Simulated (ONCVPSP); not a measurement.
# Changing the settings of an ONCV potential for Ac

One potential is built and tested. Then one design choice at a time is changed, to learn what it costs or gains.

The numbers are computed with ONCVPSP 4.0.1 (PBE, scalar-relativistic, spin-unpolarised reference atom).

1 further run of the same task is left out (it didn't finish).

### Step 1. Starting point

The settings as typed:

| Item | Value |
| --- | --- |
| element | actinium (Ac, Z = 89) |
| type | optimised norm-conserving Vanderbilt (ONCV) |
| frozen core | [Xe] 4f14 5d10 |
| valence charge | 11 |
| reference configuration | 6s2 6p6 6d1 7s2 |
| partial waves | 6s+7s: rc 3.10 bohr, ncon 5, nbas 9, qcut 3.5 1/bohr, 2 projectors; 6p: rc 1.95 bohr, ncon 4, nbas 9, qcut 4.7 1/bohr, 2 projectors, debl 1.8 Ha; 6d: rc 4.00 bohr, ncon 4, nbas 9, qcut 3.7 1/bohr, 2 projectors, debl 0.7 Ha; f scattering state at 0.24 Ha: rc 3.10 bohr, ncon 4, nbas 9, qcut 4 1/bohr, 3 projectors, debl 2.8 Ha |
| local potential | polynomial inside 1.65 bohr (lpopt 5, dvloc0 2 Ha) |
| core correction | Teter function, fcfact 5, rcfact 1.5 |

The outer shells as boxes (Hund's rule for the drawing; the calculation is spin-unpolarised):

```
[Xe] core
4f [↑↓][↑↓][↑↓][↑↓][↑↓][↑↓][↑↓]
5d [↑↓][↑↓][↑↓][↑↓][↑↓]
6s [↑↓]
6p [↑↓][↑↓][↑↓]
6d [↑ ][  ][  ][  ][  ]
7s [↑↓]
```

An earlier all-electron run gives the scale for the radii.

All-electron outer shells of the reference configuration (PBE, scalar-relativistic, ld1.x):

| shell | level (eV) | outermost node (bohr) | outermost maximum (bohr) |
| --- | --- | --- | --- |
| 5d | -80.13 | 0.45 | 0.86 |
| 6s | -40.59 | 0.84 | 1.45 |
| 6p | -20.12 | 0.95 | 1.75 |
| 7s | -3.94 | 1.90 | 3.76 |
| 6d | -2.25 | 1.17 | 2.65 |
| 7p | -1.18 | 2.40 | 5.20 |

### Step 2. The first potential

Input file Ac.dat:

```
# ATOM AND REFERENCE CONFIGURATION
# atsym  z   nc   nv     iexc    psfile
  Ac 89.00   13    4        4      upf
#
#   n    l    f
    1    0    2.00
    2    0    2.00
    2    1    6.00
    3    0    2.00
    3    1    6.00
    3    2   10.00
    4    0    2.00
    4    1    6.00
    4    2   10.00
    4    3   14.00
    5    0    2.00
    5    1    6.00
    5    2   10.00
    6    0    2.00
    6    1    6.00
    6    2    1.00
    7    0    2.00
#
# PSEUDOPOTENTIAL AND OPTIMIZATION
# lmax
    3
#
#   l,   rc,      ep,       ncon, nbas, qcut
    0    3.10    0.00    5    9    3.50
    1    1.95    0.00    4    9    4.70
    2    4.00    0.00    4    9    3.70
    3    3.10    0.24    4    9    4.00
#
# LOCAL POTENTIAL
# lloc, lpopt,  rc(5),   dvloc0
    4    5    1.65    2.00
#
# VANDERBILT-KLEINMAN-BYLANDER PROJECTORs
# l, nproj, debl
    0    2    2.90
    1    2    1.80
    2    2    0.70
    3    3    2.80
#
# MODEL CORE CHARGE
# icmod, fcfact, rcfact
    3    5.00    1.50
#
# LOG DERIVATIVE ANALYSIS
# epsh1, epsh2, depsh
   -3.00    5.00    0.02
#
# OUTPUT GRID
# rlmax, drl
    6.00    0.01
#
# TEST CONFIGURATIONS
# ncnf
    4
# nvcnf
#   n    l    f
    4
    6    0    2.00
    6    1    6.00
    6    2    1.00
    7    0    1.00
#
    4
    6    0    2.00
    6    1    6.00
    6    2    1.00
    7    0    0.00
#
    4
    6    0    2.00
    6    1    6.00
    6    2    0.00
    7    0    0.00
#
    4
    6    0    1.00
    6    1    6.00
    6    2    1.00
    7    0    2.00
#
```

Launch:

```console
oncvpsp.x < Ac.dat > Ac.out
```

Output in Ac.out (without the consistency checks and plot data):

```text
ONCVPSP  (Optimized Norm-Conservinng Vanderbilt PSeudopotential)
scalar-relativistic version 4.0.1

#   n    l    f        energy (Ha)
    1    0    2.00    -3.9367596E+03
    2    0    2.00    -7.2674669E+02
    2    1    6.00    -6.0996297E+02
    3    0    2.00    -1.8122699E+02
    3    1    6.00    -1.4853843E+02
    3    2   10.00    -1.1881101E+02
    4    0    2.00    -4.5031285E+01
    4    1    6.00    -3.4345182E+01
    4    2   10.00    -2.3124342E+01
    4    3   14.00    -1.1052745E+01
    5    0    2.00    -9.6571554E+00
    5    1    6.00    -6.4360339E+00
    5    2   10.00    -2.9446859E+00
    6    0    2.00    -1.4915869E+00
    6    1    6.00    -7.3944880E-01
    6    2    1.00    -8.2770368E-02
    7    0    2.00    -1.4497874E-01

Reference configufation results
  iterations    26
  all-electron total energy (Ha)   -2.57038766D+04

Begin loop to  construct optimized pseudo wave functions
and semi-local pseudopoentials for all angular momenta

Calculating optimized projector #   1

 for l=   0

    Fraction of norm inside rc  0.991237
    Optimizing pswf for qcut=   3.49 a_B^-1,  ecut=   6.10 Ha
    Residual kinetic energy error=  6.60D-05 Ha

    Energy error per electron        Cutoff
         Ha          eV             Ha
         0.01000     0.27211        1.84
         0.00100     0.02721        3.44
         0.00010     0.00272        5.77
         0.00001     0.00027       21.23

Calculating optimized projector #   2

 for l=   0

    Fraction of norm inside rc  0.187640
    Optimizing pswf for qcut=   3.49 a_B^-1,  ecut=   6.10 Ha
    Residual kinetic energy error=  1.56D-04 Ha

    Energy error per electron        Cutoff
         Ha          eV             Ha
         0.01000     0.27211        1.67
         0.00100     0.02721        4.40
         0.00010     0.00272        7.44
         0.00001     0.00027       25.42

   Wellstate for l =  1  n =  8
     eigenvalue =   1.0606
     asymptotic potential =   1.5606
     half-point radius =  5.1336

Calculating optimized projector #   1

 for l=   1

    Fraction of norm inside rc  0.526755
    Optimizing pswf for qcut=   4.69 a_B^-1,  ecut=  11.01 Ha
    Residual kinetic energy error=  7.01D-04 Ha

    Energy error per electron        Cutoff
         Ha          eV             Ha
         0.01000     0.27211        7.52
         0.00100     0.02721       10.72
         0.00010     0.00272       41.82
         0.00001     0.00027       70.43

Calculating optimized projector #   2

 for l=   1

    Fraction of norm inside rc  0.084647
    Optimizing pswf for qcut=   4.69 a_B^-1,  ecut=  11.01 Ha
    Residual kinetic energy error=  8.13D-04 Ha

    Energy error per electron        Cutoff
         Ha          eV             Ha
         0.01000     0.27211        7.43
         0.00100     0.02721       10.84
         0.00010     0.00272       20.90
         0.00001     0.00027       66.14

   Wellstate for l =  2  n =  8
     eigenvalue =   0.6172
     asymptotic potential =   1.1172
     half-point radius =  8.2317

Calculating optimized projector #   1

 for l=   2

    Fraction of norm inside rc  0.684140
    Optimizing pswf for qcut=   3.70 a_B^-1,  ecut=   6.85 Ha
    Residual kinetic energy error=  8.41D-08 Ha

    Energy error per electron        Cutoff
         Ha          eV             Ha
         0.01000     0.27211        2.67
         0.00100     0.02721        3.80
         0.00010     0.00272        4.76
         0.00001     0.00027        5.49

Calculating optimized projector #   2

 for l=   2

    Fraction of norm inside rc  0.215539
    Optimizing pswf for qcut=   3.70 a_B^-1,  ecut=   6.85 Ha
    Residual kinetic energy error=  3.13D-07 Ha

    Energy error per electron        Cutoff
         Ha          eV             Ha
         0.01000     0.27211        3.13
         0.00100     0.02721        4.23
         0.00010     0.00272        5.09
         0.00001     0.00027        5.91

WARNING wellstate: localized bound state found for n= 5 l= 3
WARNING this state with energy  0.00110515
WARNING will be used for the first projector

   Wellstate for l =  3  n =  9
     eigenvalue =   2.8011
     asymptotic potential =   3.3011
     half-point radius =  5.8758

   Wellstate for l =  3  n = 10
     eigenvalue =   5.6011
     asymptotic potential =   6.1011
     half-point radius =  4.9382

Calculating optimized projector #   1

 for l=   3

    Fraction of norm inside rc  0.815192
    Optimizing pswf for qcut=   4.00 a_B^-1,  ecut=   8.02 Ha
    Residual kinetic energy error=  5.11D-03 Ha

    Energy error per electron        Cutoff
         Ha          eV             Ha
         0.01000     0.27211        7.51
         0.00100     0.02721       24.42
         0.00010     0.00272       69.21

Calculating optimized projector #   2

 for l=   3

    Fraction of norm inside rc  0.167941
    Optimizing pswf for qcut=   4.00 a_B^-1,  ecut=   8.02 Ha
    Residual kinetic energy error=  2.26D-01 Ha

    Energy error per electron        Cutoff
         Ha          eV             Ha
         0.01000     0.27211       37.61
         0.00100     0.02721       46.12
         0.00010     0.00272       59.13
         0.00001     0.00027       90.27

Calculating optimized projector #   3

 for l=   3

    Fraction of norm inside rc  0.177924
    Optimizing pswf for qcut=   4.00 a_B^-1,  ecut=   8.02 Ha
    Residual kinetic energy error=  1.92D+00 Ha

    Energy error per electron        Cutoff
         Ha          eV             Ha
         0.01000     0.27211       24.88
         0.00100     0.02721       51.14
         0.00010     0.00272       57.98
         0.00001     0.00027       71.51

Construct Vanderbilt / Kleinmman-Bylander projectors

B matrix Hermiticity error, ll=   0
   1   2    1.1105E-04

  Orthonormal projector coefficients  4.8544E+00  8.3741E-01

B matrix Hermiticity error, ll=   1
   1   2   -1.7125E-04

  Orthonormal projector coefficients  5.3452E+00  7.8335E-01

B matrix Hermiticity error, ll=   2
   1   2   -2.7384E-05

  Orthonormal projector coefficients  2.3609E+00  2.4550E-01

B matrix Hermiticity error, ll=   3
   1   2   -1.8607E-04
   1   3    4.3814E-04
   2   3    1.7945E-04

  Orthonormal projector coefficients -5.5048E+00 -4.9320E+00 -1.1740E+00

Model core correction analysis
  based on d2Exc/dn_idn_j

d2excae - all-electron derivatives

   -2.400553D-02   -1.917615D-02   -4.798651D-03   -1.555700D-03
   -1.917606D-02   -2.098696D-02   -9.596428D-03   -3.182762D-03
   -4.798462D-03   -9.596299D-03   -1.637827D-02   -1.598798D-02
   -1.555406D-03   -3.181890D-03   -1.598486D-02   -2.197228D-02

d2excps - pseudofunction derivatives with no core correction

   -4.319324D-02   -2.221628D-02   -5.560349D-03   -3.730594D-03
   -2.221650D-02   -2.374756D-02   -1.014442D-02   -3.469839D-03
   -5.560214D-03   -1.014427D-02   -1.637779D-02   -1.610007D-02
   -3.732382D-03   -3.468952D-03   -1.609696D-02   -2.221422D-02

rms 2nd derivative error    5.035839E-03

rmatch, rhocmatch    1.4151    2.3251

Teter function model core charge with specified parameters

d2excps - pseudofunction derivatives with core correction

   -2.050263D-02   -1.425044D-02   -4.367095D-03   -1.817261D-03
   -1.425025D-02   -1.801831D-02   -9.005670D-03   -3.097063D-03
   -4.366935D-03   -9.005606D-03   -1.582569D-02   -1.587107D-02
   -1.817024D-03   -3.096309D-03   -1.586780D-02   -2.183614D-02

rms 2nd derivative error    2.109244E-03

Pseudoatom total energy  -30.183507

Diagnostic tests using Vanderbilt-Kleinman-Bylander pseudopotentials
  1 or more projectors used as specified by nproj input data

   l    rcore       rmatch      e in        delta e   norm test  slope test

   0   3.1168462   3.2114804  -1.4915869   0.0000003   1.0001150   1.0001032
   0   3.1168462   3.2114804  -0.1449787   0.0000001   1.0000189   1.0000155

   1   1.9546674   2.0140154  -0.7394488  -0.0000043   1.0000778   1.0000975
   1   1.9546674   2.0140154   1.0605512   0.0000007   1.0003429   1.0003429

   2   4.0071035   4.1287678  -0.0827704  -0.0000000   1.0000208   1.0000230
   2   4.0071035   4.1287678   0.6172296   0.0000037   1.0000767   1.0000767

   3   3.1168462   3.2114804   0.0011051  -0.0000012   0.9974597   0.9974597
   3   3.1168462   3.2114804   2.8011051   0.0000288   1.0003127   1.0003127
   3   3.1168462   3.2114804   5.6011051   0.0000179   1.0007204   1.0007204

 Testing for bound ghosts
   n   l    E NL Schr. Eq   E Basis Diag.   E Cutoff

   1   0       -1.491587       -1.491584     36.30
   2   0       -0.144979       -0.142035     36.30

   2   1       -0.739453       -0.739073    103.21

   3   2       -0.082770       -0.082570     27.60

 Testing for highly-localized positive-energy ghosts
       l    <radius>/rc     E Basis Diag.   E Cutoff

       0        0.362059        0.782122     36.30  WARNING - GHOST(+)

       1        0.814248        4.858263    103.21  WARNING - GHOST(+)

Test configuration 0

   n   l     f        eae           eps        diff
   1   0  2.0000-3936.75964276
   2   0  2.0000 -726.74668647
   2   1  6.0000 -609.96296862
   3   0  2.0000 -181.22699204
   3   1  6.0000 -148.53842503
   3   2 10.0000 -118.81100840
   4   0  2.0000  -45.03128508
   4   1  6.0000  -34.34518221
   4   2 10.0000  -23.12434158
   4   3 14.0000  -11.05274549
   5   0  2.0000   -9.65715540
   5   1  6.0000   -6.43603385
   5   2 10.0000   -2.94468589
   6   0  2.0000   -1.49158693   -1.49158662    3.04D-07
   6   1  6.0000   -0.73944880   -0.73945313   -4.33D-06
   6   2  1.0000   -0.08277037   -0.08277040   -3.53D-08
   7   0  2.0000   -0.14497874   -0.14497861    1.33D-07

    Total energies and differences
      AE_ref= -2.57038766D+04  AE_tst= -2.57038766D+04  dif=  0.00D+00
      PS_ref= -3.01835068D+01  PS_tst= -3.01835068D+01  dif=  5.33D-14
      PSP excitation error= -5.33D-14

Test configuration 1

   n   l     f        eae           eps        diff
   1   0  2.0000-3936.97444227
   2   0  2.0000 -726.96091656
   2   1  6.0000 -610.17719622
   3   0  2.0000 -181.44124361
   3   1  6.0000 -148.75267554
   3   2 10.0000 -119.02522792
   4   0  2.0000  -45.24551349
   4   1  6.0000  -34.55939204
   4   2 10.0000  -23.33852785
   4   3 14.0000  -11.26693063
   5   0  2.0000   -9.87109469
   5   1  6.0000   -6.64983989
   5   2 10.0000   -3.15813610
   6   0  2.0000   -1.70407783   -1.70572353   -1.65D-03
   6   1  6.0000   -0.95085297   -0.95069865    1.54D-04
   6   2  1.0000   -0.27369279   -0.27354536    1.47D-04
   7   0  1.0000   -0.31870128   -0.31903808   -3.37D-04

    Total energies and differences
      AE_ref= -2.57038766D+04  AE_tst= -2.57036466D+04  dif=  2.30D-01
      PS_ref= -3.01835068D+01  PS_tst= -2.99532784D+01  dif=  2.30D-01
      PSP excitation error= -1.94D-04

Test configuration 2

   n   l     f        eae           eps        diff
   1   0  2.0000-3937.22573634
   2   0  2.0000 -727.21147405
   2   1  6.0000 -610.42774363
   3   0  2.0000 -181.69177052
   3   1  6.0000 -149.00319744
   3   2 10.0000 -119.27572272
   4   0  2.0000  -45.49592035
   4   1  6.0000  -34.80975974
   4   2 10.0000  -23.58885545
   4   3 14.0000  -11.51725124
   5   0  2.0000  -10.12084807
   5   1  6.0000   -6.89931924
   5   2 10.0000   -3.40697541
   6   0  2.0000   -1.95050922   -1.95545680   -4.95D-03
   6   1  6.0000   -1.19388860   -1.19409816   -2.10D-04
   6   2  1.0000   -0.49092224   -0.49106055   -1.38D-04

    Total energies and differences
      AE_ref= -2.57038766D+04  AE_tst= -2.57032332D+04  dif=  6.43D-01
      PS_ref= -3.01835068D+01  PS_tst= -2.95389169D+01  dif=  6.45D-01
      PSP excitation error= -1.13D-03

Test configuration 3

psatom: WARNING lschvkbb convergence error n,l,iter=   3   2   4
ea(ii),et,emin,emax -8.948400E-02 -9.843240E-02 -9.843240E-02 -9.843240E-02
run_config: WARNING for fully non-local PS atom, stg. 1
 WARNING no output for configuration 4

Test configuration 4

   n   l     f        eae           eps        diff
   1   0  2.0000-3937.20381601
   2   0  2.0000 -727.18614182
   2   1  6.0000 -610.40238137
   3   0  2.0000 -181.66567303
   3   1  6.0000 -148.97706146
   3   2 10.0000 -119.24955431
   4   0  2.0000  -45.46860280
   4   1  6.0000  -34.78216248
   4   2 10.0000  -23.56099325
   4   3 14.0000  -11.48927636
   5   0  2.0000  -10.08803324
   5   1  6.0000   -6.86439454
   5   2 10.0000   -3.36551185
   6   0  1.0000   -1.86302397   -1.89393806   -3.09D-02
   6   1  6.0000   -1.08075148   -1.08404895   -3.30D-03
   6   2  1.0000   -0.34593882   -0.34315299    2.79D-03
   7   0  2.0000   -0.36424599   -0.36627859   -2.03D-03

    Total energies and differences
      AE_ref= -2.57038766D+04  AE_tst= -2.57022051D+04  dif=  1.67D+00
      PS_ref= -3.01835068D+01  PS_tst= -2.84958590D+01  dif=  1.69D+00
      PSP excitation error= -1.61D-02
```

It took 6 s on 1 thread of Intel Xeon 6975P-C, shared host.

The projector energies used in the f channel were 0.001, 2.801, 5.601 Ha; the program set a typed value aside.

Partial waves on a coarse radial grid (AE all-electron, PS pseudo):

| r (bohr) | 6p AE | 6p PS | 6s AE | 6s PS |
| --- | --- | --- | --- | --- |
| 0.200 | 0.1067 | 0.0098 | 0.1780 | 0.1888 |
| 0.400 | 0.0373 | 0.0474 | -0.0958 | 0.3666 |
| 0.600 | -0.4281 | 0.1225 | -0.5232 | 0.5239 |
| 0.800 | -0.2957 | 0.2415 | -0.1044 | 0.6532 |
| 1.000 | 0.1026 | 0.4006 | 0.4576 | 0.7472 |
| 1.200 | 0.4697 | 0.5697 | 0.8170 | 0.7999 |
| 1.400 | 0.7088 | 0.7182 | 0.9506 | 0.8098 |
| 1.600 | 0.8223 | 0.8178 | 0.9308 | 0.7808 |
| 1.800 | 0.8417 | 0.8412 | 0.8294 | 0.7200 |
| 2.000 | 0.8007 | 0.8006 | 0.6968 | 0.6358 |
| 2.200 | 0.7266 | 0.7266 | 0.5627 | 0.5372 |
| 2.400 | 0.6385 | 0.6385 | 0.4421 | 0.4348 |
| 2.600 | 0.5485 | 0.5484 | 0.3404 | 0.3392 |
| 2.800 | 0.4634 | 0.4634 | 0.2583 | 0.2582 |
| 3.000 | 0.3869 | 0.3869 | 0.1939 | 0.1939 |
| 3.200 | 0.3201 | 0.3201 | 0.1443 | 0.1443 |
| 3.400 | 0.2630 | 0.2630 | 0.1067 | 0.1067 |
| 3.600 | 0.2149 | 0.2149 | 0.0785 | 0.0785 |
| 3.800 | 0.1748 | 0.1748 | 0.0576 | 0.0575 |
| 4.000 | 0.1417 | 0.1417 | 0.0420 | 0.0420 |
| 4.200 | 0.1145 | 0.1145 | 0.0306 | 0.0306 |
| 4.400 | 0.0922 | 0.0922 | 0.0222 | 0.0222 |
| 4.600 | 0.0741 | 0.0741 | 0.0161 | 0.0161 |
| 4.800 | 0.0594 | 0.0594 | 0.0116 | 0.0116 |
| 5.000 | 0.0475 | 0.0475 | 0.0084 | 0.0084 |
| 5.200 | 0.0380 | 0.0380 | 0.0061 | 0.0061 |

Densities times 4π (e/bohr³); a dash where the program caps the true core:

| r (bohr) | pseudo valence | true core | model core |
| --- | --- | --- | --- |
| 0.200 | 2.025 | – | 11.3 |
| 0.600 | 1.956 | – | 9.013 |
| 1.000 | 2.201 | – | 5.672 |
| 1.400 | 2.321 | 2.526 | 2.751 |
| 1.800 | 1.689 | 0.2819 | 0.9824 |
| 2.200 | 0.8455 | 0.03136 | 0.236 |
| 2.600 | 0.3885 | 0.003531 | 0.03059 |
| 3.000 | 0.1949 | 0.0004043 | 0.0008182 |
| 3.400 | 0.1125 | 4.717e-05 | 0.0001941 |
| 3.800 | 0.07194 | 5.61e-06 | 0.0001269 |
| 4.200 | 0.04823 | 7.141e-07 | 7.55e-07 |
| 4.600 | 0.03265 | 1e-07 | 1.091e-05 |
| 5.000 | 0.02194 | 0 | 3.497e-06 |

### Step 3. Transferability, from the output's test configurations

1 test gave no usable energy difference (6s2 6p6 6d0 7s0).

The tests as a table, with energies relative to 6s2 6p6 6d1 7s2.

```csv
valence configuration,charge,ΔE all-electron (eV),error AE − PS (meV)
6s2 6p6 6d1 7s1,+1,6.260,-5.3
6s2 6p6 6d1 7s0,+2,17.509,-31
6s1 6p6 6d1 7s2,+1,45.485,-438
```

### Step 4. Logarithmic derivatives

Taken from the files of the generation run. The phase is arctan(r·R′/R) of the radial function R, unwrapped, with energies in Ha. A pole is an energy at which the radial function vanishes at the test radius. The pseudo phase is shifted by a multiple of π to meet the all-electron one at the reference energy. Levels narrower than the energy grid can be missing from the poles. The last column is the largest difference on the grid between −0.5 and +0.5 Ha.

| channel | radius (bohr) | reference (Ha) | poles AE | poles PS | window around the reference with phases within 0.05 rad (Ha) | largest difference near zero (rad) |
| --- | --- | --- | --- | --- | --- | --- |
| s | 3.15 | -0.14 | -1.46, 1.23 | -1.46, 0.75, 1.34, 4.91 | below 0.7 | 0.005 |
| p | 1.98 | -0.74 | 1.14 | 1.14, 4.82 | below 3.3 | 0.000 |
| d | 4.06 | -0.08 | -2.94, 0.10, 1.59, 3.95 | 0.10, 1.58, 3.31 | -2.9 to 2.2 | 0.000 |
| f | 3.15 | 0.00 | 0.10, 1.92 | 0.07, 1.71, 4.97 | 0.0 to 0.0 | 1.729 |

Phases (rad) along the scan:

| E (Ha) | f AE | f PS | s AE | s PS |
| --- | --- | --- | --- | --- |
| -2.98 | 1.426 | 1.416 | 1.402 | 1.402 |
| -2.54 | 1.413 | 1.400 | 1.379 | 1.379 |
| -2.10 | 1.396 | 1.377 | 1.339 | 1.339 |
| -1.66 | 1.372 | 1.344 | 1.165 | 1.165 |
| -1.22 | 1.335 | 1.289 | -1.791 | -1.791 |
| -0.78 | 1.266 | 1.176 | -1.960 | -1.960 |
| -0.34 | 1.053 | 0.777 | -2.454 | -2.455 |
| 0.10 | -1.560 | -1.779 | -4.075 | -4.077 |
| 0.54 | -2.327 | -4.269 | -4.527 | -4.540 |
| 0.98 | -4.202 | -4.559 | -4.664 | -7.773 |
| 1.42 | -4.573 | -4.665 | -4.746 | -7.867 |
| 1.86 | -4.699 | -4.734 | -4.829 | -7.942 |
| 2.30 | -4.796 | -4.809 | -4.983 | -8.053 |
| 2.74 | -4.964 | -4.964 | -5.878 | -8.456 |
| 3.18 | -6.282 | -6.456 | -7.488 | -10.448 |
| 3.62 | -7.590 | -7.627 | -7.698 | -10.810 |
| 4.06 | -7.742 | -7.759 | -7.773 | -10.907 |
| 4.50 | -7.806 | -7.814 | -7.816 | -10.959 |
| 4.94 | -7.848 | -7.852 | -7.848 | -10.998 |

### Step 5. Convergence and ghost test

Read off the output, the cutoffs (Ha) at which the residual kinetic energy of the hardest occupied pseudo-wave falls to 1 and 0.1 mHa per electron: 11 Ha and 42 Ha.

The program's own ghost test: no bound ghost flagged; GHOST(+) flagged for s at 21.3 eV, p at 132.2 eV.

Cutoff (Ha) at which the first wave of each channel reaches a given error (Ha per electron):

| error | s | p | d | f |
| --- | --- | --- | --- | --- |
| 1.0e-02 | 1.8 | 7.5 | 2.7 | 7.5 |
| 3.2e-03 | 2.5 | 9.1 | 3.3 | 10.1 |
| 1.0e-03 | 3.4 | 10.7 | 3.8 | 24.4 |
| 3.2e-04 | 4.9 | 16.5 | 4.4 | 35.0 |
| 1.0e-04 | 5.8 | 41.8 | 4.8 | 69.2 |

(Part 1 of 3 ends here.)
